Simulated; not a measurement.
# Ge3Pd: one candidate structure, part 2 of 3

Aim: relax Ge3Pd from this start, Cu3Au (L1_2) type (Pm-3m, No. 221), and see where it ends.

DFT PBE, scalar-relativistic, plane waves, PAW. Earlier steps stand in the parts before.

### Step 6. Reference for the rattle test (candidate A)

Input file input.yaml:

```yaml
crystal:
  lattice:
    - [4.1458708289, 0.0, 0.0]
    - [0.0, 4.1458708289, 0.0]
    - [0.0, 0.0, 8.2917416578]
  atoms:
    - { symbol: Ge, position: [0.0, 0.5, 0.25] }
    - { symbol: Ge, position: [0.0, 0.5, 0.75] }
    - { symbol: Ge, position: [0.5, 0.0, 0.25] }
    - { symbol: Ge, position: [0.5, 1.0, 0.75] }
    - { symbol: Ge, position: [0.5, 0.5, 0.5] }
    - { symbol: Ge, position: [0.5, 0.5, 0.0] }
    - { symbol: Pd, position: [1.0, 1.0, 0.0] }
    - { symbol: Pd, position: [0.0, 0.0, 0.5] }
basis:
  ecutwfc: 420
kpoints:
  mp_grid: { grid: [6, 6, 4] }
hamiltonian:
  xc: pbe
scf:
  occupations: { method: gaussian, width: 0.1 }
output:
  forces: true
  stress: true
  eigenvalues: true
```

Started as:

```
$ dft run input.yaml --threads 1 --pin off --max-ram 2560MiB --backend cpu --events-out ev --progress --plain --runs-dir out
```

The program printed (excerpt; [...] marks lines left out):

```text
[...]
SCF converged after 7 iterations
Free energy (F): -39715.036812 eV
[...]
E sigma→0 (E₀):  -39715.027396 eV
Entropy (-TS):   -0.018831 eV (-2.354 meV/atom)
Fermi energy:    13.013720 eV
[...]
--- Forces (eV/Å), atoms counted from 1 ---
  atom   1  Ge     0.00000000     0.00000000     0.00000000
  atom   2  Ge     0.00000000     0.00000000     0.00000000
  atom   3  Ge     0.00000000     0.00000000     0.00000000
[...]
  atom   5  Ge     0.00000000    -0.00000000     0.00000000
  atom   6  Ge     0.00000000     0.00000000     0.00000000
  atom   7  Pd     0.00000000    -0.00000000     0.00000000
  atom   8  Pd     0.00000000    -0.00000000    -0.00000000
[...]
--- Stress (GPa, compression-positive) ---
        0.213846       0.000000       0.000000
        0.000000       0.213846       0.000000
        0.000000       0.000000      -0.786056
  P = ⅓ Tr σ = -0.1195 GPa (-1.195 kbar)
--- Band table (eV; the first three rows and the last of 30) ---
[...]
```

Wall time 8.2 s (1 thread of Intel Xeon 6975P-C (Granite Rapids), shared host); peak memory 0.55 GiB.

The cell is 2 times the relaxed one, so that distortions of longer period can show.

### Step 7. Random kick, then relaxation (candidate A)

Atoms are moved at random (σ = 0.15 Å a coordinate) and the cell is strained at random by about 1.5 %.

Input file input.yaml:

```yaml
crystal:
  lattice:
    - [4.1257977453, -0.0911099284, -0.0565109275]
    - [-0.0911099284, 4.1859452954, 0.0269107562]
    - [-0.113021855, 0.0538215124, 8.2730438146]
  atoms:
    - { symbol: Ge, position: [0.0433867521, 0.523630334, 0.2425578849] }
    - { symbol: Ge, position: [-0.0094963091, 0.4576917181, 0.7324426251] }
    - { symbol: Ge, position: [0.4786952617, -0.0548655386, 0.2427732928] }
    - { symbol: Ge, position: [0.5359325507, 1.0162636828, 0.7576450233] }
    - { symbol: Ge, position: [0.4863238521, 0.5482838006, 0.5229567447] }
    - { symbol: Ge, position: [0.5177347734, 0.5244464351, 0.007040476] }
    - { symbol: Pd, position: [0.990761533, 1.0087294133, 0.0077082329] }
    - { symbol: Pd, position: [-0.0433384141, -0.0241798453, 0.4868757204] }
basis:
  ecutwfc: 420
kpoints:
  mp_grid: { grid: [6, 6, 4] }
hamiltonian:
  xc: pbe
scf:
  occupations: { method: gaussian, width: 0.1 }
output:
  forces: true
  stress: true
  eigenvalues: true
relax:
  adjacent_minimum: "off"
  f_tol: 0.015
  max_steps: 120
  cell: { stress_tol: 0.15 }
```

Started as:

```
$ dft run input.yaml --threads 1 --pin off --max-ram 2560MiB --backend cpu --events-out ev --progress --plain --runs-dir out
```

The program printed:

```text
Warning: RAYON_NUM_THREADS=1 ignored (pool sized by the plan → 1); use --threads N
[... 9 set-up lines as earlier in the session ...]
Crystal: 8 atoms, lattice volume = 142.778 Å³
Basis set: ecut = 420 eV, 2779 PW (Γ), exchange–correlation on 60×60×120 points (8 copies of the dense FFT grid, shifted against one another)
Bands: 72, of which v1, the nominal top of the filled ones, is band 60 counted from 1 (59 counted from 0)
Symmetry: 1 space group operations
Space group: P1 (ITA 1), of the structure as read, at distance tolerance 5.2e-5 Å
k-points: 76 of 144 (time reversal used)
[... 8 set-up lines as earlier in the session ...]
SCF iter   1: F=—  HF=-39714.549928 eV  |F-HF|=—  |Δ(HF+E_count)|=         —  Δρ=3.08e-3  dr2=2.09e-2  ethr=1.77e-3  ⟨swp⟩=5.9  Hψ=18485  notcnv=0  defer=59
preconditioner: auto → Kerker (q_TF=auto, 2.650 Å⁻¹)  [metal: Δε(μ)=0.012 eV  Ē_g=19.434 eV  σ=0.100 eV  W_gap=0.07  n_scr=44 (ndim 8)  ℏωp=31.7 eV  f_vac=0.000  D(μ)=3.48/eV (n_scr^D=18)]
SCF iter   2: F=—  HF=-39714.550183 eV  |F-HF|=—  |Δ(HF+E_count)|=   2.55e-4  Δρ=1.70e-3  dr2=8.63e-3  ethr=1.74e-5  ⟨swp⟩=2.0  Hψ=7066  notcnv=0  defer=61
SCF iter   3: F=—  HF=-39714.549362 eV  |F-HF|=—  |Δ(HF+E_count)|=   8.21e-4  Δρ=3.44e-4  dr2=7.77e-4  ethr=7.19e-6  ⟨swp⟩=2.0  Hψ=5637  notcnv=0  defer=61
SCF iter   4: F=—  HF=-39714.549273 eV  |F-HF|=—  |Δ(HF+E_count)|=   8.89e-5  Δρ=1.32e-4  dr2=3.80e-5  ethr=6.47e-7  ⟨swp⟩=2.1  Hψ=6614  notcnv=0  defer=61
SCF iter   5: F=—  HF=-39714.549200 eV  |F-HF|=—  |Δ(HF+E_count)|=   7.27e-5  Δρ=6.64e-5  dr2=1.27e-5  ethr=3.17e-8  ⟨swp⟩=2.1  Hψ=8115  notcnv=0  defer=61
SCF iter   6: F=—  HF=-39714.549199 eV  |F-HF|=—  |Δ(HF+E_count)|=   1.75e-6  Δρ=2.33e-5  dr2=1.16e-6  ethr=1.06e-8  ⟨swp⟩=2.0  Hψ=8980  notcnv=0  defer=61
SCF iter   7: F=-39714.549199 eV  HF=-39714.549199 eV  |F-HF|=2.10e-8  |Δ(HF+E_count)|=   2.77e-8  Δρ=5.37e-6  dr2=6.05e-8  ethr=8.33e-11  ⟨swp⟩=6.8  Hψ=21499  notcnv=0
SCF 1 converged in 7 iterations: F = -39714.549199 eV  dr2 = 6.05e-8
relax step   1: F+E_penalty+E_count = -39714.54919872 eV  Δ(F+E_penalty+E_count) = +0.000e0 eV  max|allowed force component| = 1.393e0 eV/Å  Δτ_max = 0.0000 Å  P = +2.736 GPa  Ω = 142.778 Å³  (7 SCF iters, dr2 threshold 1.00e-7 eV, accepted)
Crystal: 8 atoms, lattice volume = 141.819 Å³
Basis set: ecut = 420 eV, 2757 PW (Γ), exchange–correlation on 60×60×120 points (8 copies of the dense FFT grid, shifted against one another)
[... 2 set-up lines as earlier in the session ...]
iter 1 solved again at ethr=3.62e-5 eV; its pass at ethr=3.10e-3 eV (dr2=4.34e-2 eV) is discarded
SCF iter   1: F=—  HF=-39714.938082 eV  |F-HF|=—  |Δ(HF+E_count)|=         —  Δρ=6.63e-3  dr2=4.18e-2  ethr=3.62e-5  ⟨swp⟩=1.6  Hψ=24036  notcnv=0
preconditioner: auto → Kerker (q_TF=auto, 2.653 Å⁻¹)  [metal: Δε(μ)=0.011 eV  Ē_g=19.408 eV  σ=0.100 eV  W_gap=0.06  n_scr=44 (ndim 8)  ℏωp=31.8 eV  f_vac=0.000  D(μ)=3.02/eV (n_scr^D=16)]
SCF iter   2: F=—  HF=-39714.933695 eV  |F-HF|=—  |Δ(HF+E_count)|=   4.39e-3  Δρ=3.91e-3  dr2=1.77e-2  ethr=3.48e-5  ⟨swp⟩=1.0  Hψ=5472  notcnv=0
SCF iter   3: F=—  HF=-39714.930931 eV  |F-HF|=—  |Δ(HF+E_count)|=   2.76e-3  Δρ=6.01e-4  dr2=6.52e-4  ethr=1.47e-5  ⟨swp⟩=2.0  Hψ=6993  notcnv=0
SCF iter   4: F=—  HF=-39714.930791 eV  |F-HF|=—  |Δ(HF+E_count)|=   1.40e-4  Δρ=2.06e-4  dr2=6.35e-5  ethr=5.43e-7  ⟨swp⟩=2.0  Hψ=9428  notcnv=0
SCF iter   5: F=—  HF=-39714.930744 eV  |F-HF|=—  |Δ(HF+E_count)|=   4.70e-5  Δρ=7.79e-5  dr2=1.07e-5  ethr=5.29e-8  ⟨swp⟩=2.0  Hψ=9432  notcnv=0
SCF iter   6: F=—  HF=-39714.930743 eV  |F-HF|=—  |Δ(HF+E_count)|=   5.81e-7  Δρ=2.68e-5  dr2=1.57e-6  ethr=8.88e-9  ⟨swp⟩=2.0  Hψ=9424  notcnv=0
SCF iter   7: F=-39714.930743 eV  HF=-39714.930743 eV  |F-HF|=1.02e-7  |Δ(HF+E_count)|=   1.51e-7  Δρ=8.57e-6  dr2=1.68e-7  ethr=6.67e-10  ⟨swp⟩=5.2  Hψ=19320  notcnv=0
SCF 2 converged in 7 iterations: F = -39714.930743 eV  dr2 = 1.68e-7
relax step   2: F+E_penalty+E_count = -39714.93074289 eV  Δ(F+E_penalty+E_count) = -3.815e-1 eV  max|allowed force component| = 5.139e-1 eV/Å  Δτ_max = 0.1621 Å  P = +1.447 GPa  Ω = 141.819 Å³  energy of the carried Pulay correction = +2.397e-4 eV  (7 SCF iters, dr2 threshold 8.00e-7 eV, accepted)
Crystal: 8 atoms, lattice volume = 144.719 Å³
Basis set: ecut = 420 eV, 2805 PW (Γ), exchange–correlation on 60×60×120 points (8 copies of the dense FFT grid, shifted against one another)
iter 1 solved again at ethr=2.02e-4 eV; its pass at ethr=3.10e-3 eV (dr2=2.42e-1 eV) is discarded
SCF iter   1: F=—  HF=-39715.171981 eV  |F-HF|=—  |Δ(HF+E_count)|=         —  Δρ=1.42e-2  dr2=2.42e-1  ethr=2.02e-4  ⟨swp⟩=1.7  Hψ=28542  notcnv=0
preconditioner: auto → Kerker (q_TF=auto, 2.644 Å⁻¹)  [metal: Δε(μ)=0.007 eV  Ē_g=19.344 eV  σ=0.100 eV  W_gap=0.04  n_scr=44 (ndim 8)  ℏωp=31.5 eV  f_vac=0.000  D(μ)=2.87/eV (n_scr^D=16)]
SCF iter   2: F=—  HF=-39715.130786 eV  |F-HF|=—  |Δ(HF+E_count)|=   4.12e-2  Δρ=8.22e-3  dr2=8.29e-2  ethr=2.02e-4  ⟨swp⟩=1.7  Hψ=5579  notcnv=0
SCF iter   3: F=—  HF=-39715.113872 eV  |F-HF|=—  |Δ(HF+E_count)|=   1.69e-2  Δρ=1.12e-3  dr2=1.54e-3  ethr=6.91e-5  ⟨swp⟩=2.0  Hψ=8632  notcnv=0
SCF iter   4: F=—  HF=-39715.113990 eV  |F-HF|=—  |Δ(HF+E_count)|=   1.18e-4  Δρ=3.66e-4  dr2=2.68e-4  ethr=1.29e-6  ⟨swp⟩=2.0  Hψ=9858  notcnv=0
SCF iter   5: F=—  HF=-39715.113961 eV  |F-HF|=—  |Δ(HF+E_count)|=   2.87e-5  Δρ=1.42e-4  dr2=5.25e-5  ethr=2.23e-7  ⟨swp⟩=2.0  Hψ=9607  notcnv=0
SCF iter   6: F=—  HF=-39715.113960 eV  |F-HF|=—  |Δ(HF+E_count)|=   1.63e-6  Δρ=6.38e-5  dr2=6.24e-6  ethr=4.37e-8  ⟨swp⟩=2.0  Hψ=9421  notcnv=0
SCF iter   7: F=—  HF=-39715.113953 eV  |F-HF|=—  |Δ(HF+E_count)|=   6.36e-6  Δρ=2.20e-5  dr2=1.11e-6  ethr=6.67e-10  ⟨swp⟩=5.9  Hψ=22941  notcnv=0
SCF iter   8: F=-39715.113953 eV  HF=-39715.113953 eV  |F-HF|=5.85e-8  |Δ(HF+E_count)|=   3.60e-8  Δρ=7.05e-6  dr2=1.18e-7  ethr=6.67e-10  ⟨swp⟩=4.1  Hψ=16498  notcnv=0
SCF 3 converged in 8 iterations: F = -39715.113953 eV  dr2 = 1.18e-7
relax step   3: F+E_penalty+E_count = -39715.11395307 eV  Δ(F+E_penalty+E_count) = -1.832e-1 eV  max|allowed force component| = 1.887e-1 eV/Å  Δτ_max = 0.2000 Å  P = -0.168 GPa  Ω = 144.719 Å³  energy of the carried Pulay correction = -4.803e-4 eV  (8 SCF iters, dr2 threshold 8.00e-7 eV, accepted)
[... from here on, the SCF cycles and remarks between the steps are left out ...]
relax step   4: F+E_penalty+E_count = -39715.10063564 eV  Δ(F+E_penalty+E_count) = +1.332e-2 eV  max|allowed force component| = 6.772e-1 eV/Å  Δτ_max = 0.1953 Å  P = +1.976 GPa  Ω = 144.388 Å³  energy of the carried Pulay correction = -3.989e-4 eV  (8 SCF iters, dr2 threshold 8.00e-7 eV, rejected (line search))
relax step   5: F+E_penalty+E_count = -39715.18565251 eV  Δ(F+E_penalty+E_count) = -7.170e-2 eV  max|allowed force component| = 1.036e-1 eV/Å  Δτ_max = 0.0952 Å  P = -0.337 GPa  Ω = 146.017 Å³  energy of the carried Pulay correction = -7.978e-4 eV  (11 SCF iters, accepted)
relax step   6: F+E_penalty+E_count = -39715.23348064 eV  Δ(F+E_penalty+E_count) = -4.783e-2 eV  max|allowed force component| = 7.713e-2 eV/Å  Δτ_max = 0.0917 Å  P = -0.464 GPa  Ω = 146.276 Å³  energy of the carried Pulay correction = -8.610e-4 eV  (7 SCF iters, dr2 threshold 8.00e-7 eV, accepted)
relax step   7: F+E_penalty+E_count = -39715.23821714 eV  Δ(F+E_penalty+E_count) = -4.737e-3 eV  max|allowed force component| = 1.095e-1 eV/Å  Δτ_max = 0.1289 Å  P = +0.355 GPa  Ω = 144.849 Å³  energy of the carried Pulay correction = -5.122e-4 eV  (8 SCF iters, dr2 threshold 8.00e-7 eV, accepted)
relax step   8: F+E_penalty+E_count = -39715.25346910 eV  Δ(F+E_penalty+E_count) = -1.525e-2 eV  max|allowed force component| = 1.821e-1 eV/Å  Δτ_max = 0.2000 Å  P = +0.258 GPa  Ω = 145.945 Å³  energy of the carried Pulay correction = -7.804e-4 eV  (8 SCF iters, dr2 threshold 8.00e-7 eV, accepted)
relax step   9: F+E_penalty+E_count = -39715.26634903 eV  Δ(F+E_penalty+E_count) = -1.288e-2 eV  max|allowed force component| = 6.694e-2 eV/Å  Δτ_max = 0.0674 Å  P = -0.287 GPa  Ω = 147.022 Å³  energy of the carried Pulay correction = -1.042e-3 eV  (7 SCF iters, dr2 threshold 8.00e-7 eV, accepted)
relax step  10: F+E_penalty+E_count = -39715.29111405 eV  Δ(F+E_penalty+E_count) = -2.477e-2 eV  max|allowed force component| = 8.255e-2 eV/Å  Δτ_max = 0.1631 Å  P = +0.296 GPa  Ω = 147.813 Å³  energy of the carried Pulay correction = -1.233e-3 eV  (8 SCF iters, dr2 threshold 4.81e-7 eV, accepted)
relax step  11: F+E_penalty+E_count = -39715.32405158 eV  Δ(F+E_penalty+E_count) = -3.294e-2 eV  max|allowed force component| = 2.339e-1 eV/Å  Δτ_max = 0.1956 Å  P = +0.671 GPa  Ω = 149.889 Å³  energy of the carried Pulay correction = -1.728e-3 eV  (8 SCF iters, dr2 threshold 6.70e-7 eV, accepted)
relax step  12: F+E_penalty+E_count = -39715.34378546 eV  Δ(F+E_penalty+E_count) = -1.973e-2 eV  max|allowed force component| = 5.178e-1 eV/Å  Δτ_max = 0.1904 Å  P = +0.616 GPa  Ω = 153.014 Å³  energy of the carried Pulay correction = -2.462e-3 eV  (7 SCF iters, dr2 threshold 8.00e-7 eV, accepted)
relax step  13: F+E_penalty+E_count = -39715.09172089 eV  Δ(F+E_penalty+E_count) = +2.521e-1 eV  max|allowed force component| = 5.145e-1 eV/Å  Δτ_max = 0.1954 Å  P = -3.325 GPa  Ω = 160.959 Å³  energy of the carried Pulay correction = -4.259e-3 eV  (9 SCF iters, dr2 threshold 8.00e-7 eV, rejected (line search))
relax step  14: F+E_penalty+E_count = -39715.41659613 eV  Δ(F+E_penalty+E_count) = -7.281e-2 eV  max|allowed force component| = 4.051e-1 eV/Å  Δτ_max = 0.0936 Å  P = -0.101 GPa  Ω = 154.888 Å³  energy of the carried Pulay correction = -2.894e-3 eV  (10 SCF iters, accepted)
relax step  15: F+E_penalty+E_count = -39715.50771235 eV  Δ(F+E_penalty+E_count) = -9.112e-2 eV  max|allowed force component| = 4.115e-1 eV/Å  Δτ_max = 0.0974 Å  P = -0.426 GPa  Ω = 155.544 Å³  energy of the carried Pulay correction = -3.044e-3 eV  (6 SCF iters, dr2 threshold 8.00e-7 eV, accepted)
relax step  16: F+E_penalty+E_count = -39715.63795636 eV  Δ(F+E_penalty+E_count) = -1.302e-1 eV  max|allowed force component| = 2.641e-1 eV/Å  Δτ_max = 0.1458 Å  P = -0.048 GPa  Ω = 155.152 Å³  energy of the carried Pulay correction = -2.955e-3 eV  (6 SCF iters, dr2 threshold 8.00e-7 eV, accepted)
Crystal: 8 atoms, lattice volume = 155.430 Å³
Basis set: ecut = 420 eV, 3055 PW (Γ), exchange–correlation on 60×60×120 points (8 copies of the dense FFT grid, shifted against one another)
iter 1 solved again at ethr=1.41e-4 eV; its pass at ethr=3.10e-3 eV (dr2=1.70e-1 eV) is discarded
SCF iter   1: F=—  HF=-39715.797548 eV  |F-HF|=—  |Δ(HF+E_count)|=         —  Δρ=1.17e-2  dr2=1.71e-1  ethr=1.41e-4  ⟨swp⟩=1.6  Hψ=28218  notcnv=0
preconditioner: auto → LDOS  [metal: Δε(μ)=0.017 eV  Ē_g=19.576 eV  σ=0.100 eV  W_gap=0.09  n_scr=42 (ndim 8)  ℏωp=30.4 eV  f_vac=0.030  D(μ)=3.07/eV (n_scr^D=16)  β→1.0]
SCF iter   2: F=—  HF=-39715.799499 eV  |F-HF|=—  |Δ(HF+E_count)|=   1.95e-3  Δρ=7.89e-3  dr2=1.45e-1  ethr=1.41e-4  ⟨swp⟩=2.0  Hψ=10794  notcnv=0
SCF iter   3: F=—  HF=-39715.753786 eV  |F-HF|=—  |Δ(HF+E_count)|=   4.57e-2  Δρ=1.30e-3  dr2=2.52e-3  ethr=1.21e-4  ⟨swp⟩=2.0  Hψ=10695  notcnv=0  defer=5
SCF iter   4: F=—  HF=-39715.753523 eV  |F-HF|=—  |Δ(HF+E_count)|=   2.63e-4  Δρ=4.75e-4  dr2=3.96e-4  ethr=2.10e-6  ⟨swp⟩=2.0  Hψ=9890  notcnv=0  defer=5
SCF iter   5: F=—  HF=-39715.753420 eV  |F-HF|=—  |Δ(HF+E_count)|=   1.03e-4  Δρ=1.35e-4  dr2=2.85e-5  ethr=3.30e-7  ⟨swp⟩=2.0  Hψ=10017  notcnv=0  defer=5
SCF iter   6: F=—  HF=-39715.753422 eV  |F-HF|=—  |Δ(HF+E_count)|=   1.74e-6  Δρ=3.62e-5  dr2=2.00e-6  ethr=2.38e-8  ⟨swp⟩=2.0  Hψ=9874  notcnv=0  defer=5
SCF iter   7: F=-39715.753423 eV  HF=-39715.753423 eV  |F-HF|=1.03e-8  |Δ(HF+E_count)|=   1.00e-6  Δρ=1.03e-5  dr2=1.68e-7  ethr=6.67e-10  ⟨swp⟩=5.2  Hψ=20507  notcnv=0
SCF 17 converged in 7 iterations: F = -39715.753423 eV  dr2 = 1.68e-7
relax step  17: F+E_penalty+E_count = -39715.75342302 eV  Δ(F+E_penalty+E_count) = -1.155e-1 eV  max|allowed force component| = 2.199e-1 eV/Å  Δτ_max = 0.1949 Å  P = +0.437 GPa  Ω = 155.430 Å³  energy of the carried Pulay correction = -3.018e-3 eV  (7 SCF iters, dr2 threshold 8.00e-7 eV, accepted)
Step cancelled. What follows is not a result of the run: it is the report of the last solve that finished, which converged after 7 SCF iterations.
Free energy (F): -39715.753423 eV
Harris-Foulkes:  -39715.753423 eV  (|F-HF|=1.03e-8)
Internal energy: -39715.737837 eV  (E = F + TS)
E sigma→0 (E₀):  -39715.745630 eV
Entropy (-TS):   -0.015586 eV (-1.948 meV/atom)
Fermi energy:    11.417336 eV
--- Per-component energies (eV) ---
  E_band       = -1245.336311
  E_kinetic    = 1692.453093
  E_local      = -18466.487072  (includes V_loc(G=0)·N_el)
  E_nonlocal   = 2932.478359
  E_hartree    = 7961.094838
  E_xc         = -791.038026
  E_vxc        = -810.899893  (∫ρ·V_xc dr)
  E_paw        = -19608.066033  (= ΣΔE_a)
  E_vpaw       = -2515.078438  (= ΣTr[D̂ρ^β])
  E_aug_tail   = 0.008036  (compensation charges beyond the density's cutoff)
  E_ewald      = -13436.181033
  E_smearing   = -0.015586  (= −TS)
  E_closure    = 0.000000  (closes the sum)
  Σ components = -39715.753423   (vs F -39715.753423, Δ=0.00e0)
--- Forces (eV/Å), atoms counted from 1 ---
  atom   1  Ge    -0.10346086    -0.01876333    -0.01856570
  atom   2  Ge    -0.08548775    -0.01326970    -0.15067532
  atom   3  Ge    -0.21648880     0.01490588     0.11241904
  atom   4  Ge     0.04335066    -0.00206876    -0.01584073
  atom   5  Ge    -0.03270532     0.00264929     0.13172663
  atom   6  Ge     0.21993759    -0.06648007     0.06890275
  atom   7  Pd     0.20511825     0.02141051    -0.01263033
  atom   8  Pd    -0.03025680     0.06161944    -0.11524917
  max |Σ_I F_I| component: 8.72e-5 eV/Å
--- Stress (GPa, compression-positive) ---
        0.671759       0.153387      -0.096513
        0.153387       0.400057       0.061991
       -0.096513       0.061992       0.130082
  P = ⅓ Tr σ = 0.4006 GPa (4.006 kbar)
--- Band table (eV; the first three rows and the last of 76) ---
  k-point 0: bands = ["-73.4418", "-73.3284", "-39.2921", "-39.1940", "-39.1893", "-39.1004", "-39.0607", "-38.9250", "-13.3357", "-13.3334", "-13.3076", "-13.3050", "-13.2885", "-13.2602", "-13.2562", "-13.2534", "-13.2518", "-13.2464", "-13.2035", "-13.1936", "-13.1792", "-13.1312", "-13.1290", "-13.1186", "-13.1094", "-13.1023", "-13.1002", "-13.0917", "-13.0594", "-13.0517", "-13.0425", "-13.0268", "-13.0223", "-13.0125", "-13.0054", "-13.0009", "-12.9932", "-12.9741", "-0.8016", "0.8383", "1.8497", "4.0587", "5.6605", "6.5527", "6.7742", "6.9994", "7.4582", "7.4693", "7.6707", "7.9189", "8.0576", "8.1512", "8.4335", "8.5456", "9.0426", "9.8620", "10.0057", "10.3167", "10.9642", "11.2534", "11.5993", "11.9193", "12.3746", "12.8003", "13.6917", "15.0439", "15.4215", "15.7528", "16.4271", "16.6684", "16.8062", "17.2623"]
  k-point 1: bands = ["-73.4418", "-73.3284", "-39.2921", "-39.1940", "-39.1893", "-39.1004", "-39.0607", "-38.9250", "-13.3358", "-13.3334", "-13.3079", "-13.3047", "-13.2883", "-13.2606", "-13.2560", "-13.2535", "-13.2516", "-13.2463", "-13.2049", "-13.1933", "-13.1770", "-13.1319", "-13.1288", "-13.1195", "-13.1107", "-13.1017", "-13.1006", "-13.0919", "-13.0586", "-13.0508", "-13.0389", "-13.0283", "-13.0224", "-13.0132", "-13.0075", "-13.0012", "-12.9933", "-12.9732", "-0.6782", "0.3511", "2.4942", "3.9521", "5.5697", "6.0529", "7.0054", "7.0933", "7.3444", "7.4196", "7.5726", "7.9808", "8.1755", "8.2189", "8.5464", "8.6629", "8.9984", "9.6136", "9.7288", "10.3597", "10.7186", "11.1772", "12.1213", "12.4589", "12.7504", "13.1807", "13.6632", "14.6059", "14.7567", "15.5423", "16.1233", "16.7095", "16.9453", "17.2571"]
  k-point 2: bands = ["-73.4418", "-73.3284", "-39.2921", "-39.1940", "-39.1893", "-39.1004", "-39.0607", "-38.9250", "-13.3358", "-13.3334", "-13.3082", "-13.3045", "-13.2882", "-13.2609", "-13.2558", "-13.2537", "-13.2515", "-13.2462", "-13.2054", "-13.1948", "-13.1733", "-13.1329", "-13.1285", "-13.1204", "-13.1124", "-13.1024", "-13.1004", "-13.0922", "-13.0551", "-13.0483", "-13.0385", "-13.0310", "-13.0225", "-13.0139", "-13.0082", "-13.0017", "-12.9933", "-12.9725", "-0.4215", "-0.1186", "3.3355", "3.5144", "5.3371", "5.8918", "7.0288", "7.0623", "7.2658", "7.4324", "7.6281", "8.0072", "8.2068", "8.2775", "8.7516", "8.8976", "8.9839", "9.1155", "9.6195", "9.9775", "10.9751", "11.2720", "12.4265", "12.9252", "13.4347", "13.5214", "13.7457", "13.9233", "14.1331", "15.1995", "16.0960", "16.5930", "16.9665", "17.2945"]
  k-point 75: bands = ["-73.4418", "-73.3283", "-39.2927", "-39.1945", "-39.1900", "-39.1003", "-39.0606", "-38.9253", "-13.3427", "-13.3305", "-13.3033", "-13.3006", "-13.2861", "-13.2580", "-13.2564", "-13.2517", "-13.2495", "-13.2463", "-13.1961", "-13.1905", "-13.1637", "-13.1525", "-13.1407", "-13.1351", "-13.1228", "-13.1070", "-13.1010", "-13.0696", "-13.0594", "-13.0471", "-13.0461", "-13.0294", "-13.0210", "-13.0181", "-13.0064", "-12.9963", "-12.9844", "-12.9724", "1.6810", "2.3494", "2.5405", "2.6745", "3.1153", "3.8369", "6.5349", "6.9727", "7.0999", "7.3423", "7.5089", "7.7415", "7.9276", "8.1152", "8.2128", "8.4641", "8.5047", "8.8386", "9.0489", "9.2043", "10.1134", "10.3696", "10.9136", "11.8966", "12.2866", "14.0994", "15.1922", "16.3535", "16.9283", "17.0770", "17.6483", "18.1016", "19.1098", "19.2547"]
End of that report.
Error: SIGTERM received: cancelled by the caller after 17 completed ionic steps
```

Run time: 14 min. Hardware: 1 thread of Intel Xeon 6975P-C (Granite Rapids), shared host.

Time ran out before the run ended; nothing from it is used below.

[end of part 2 of 3]
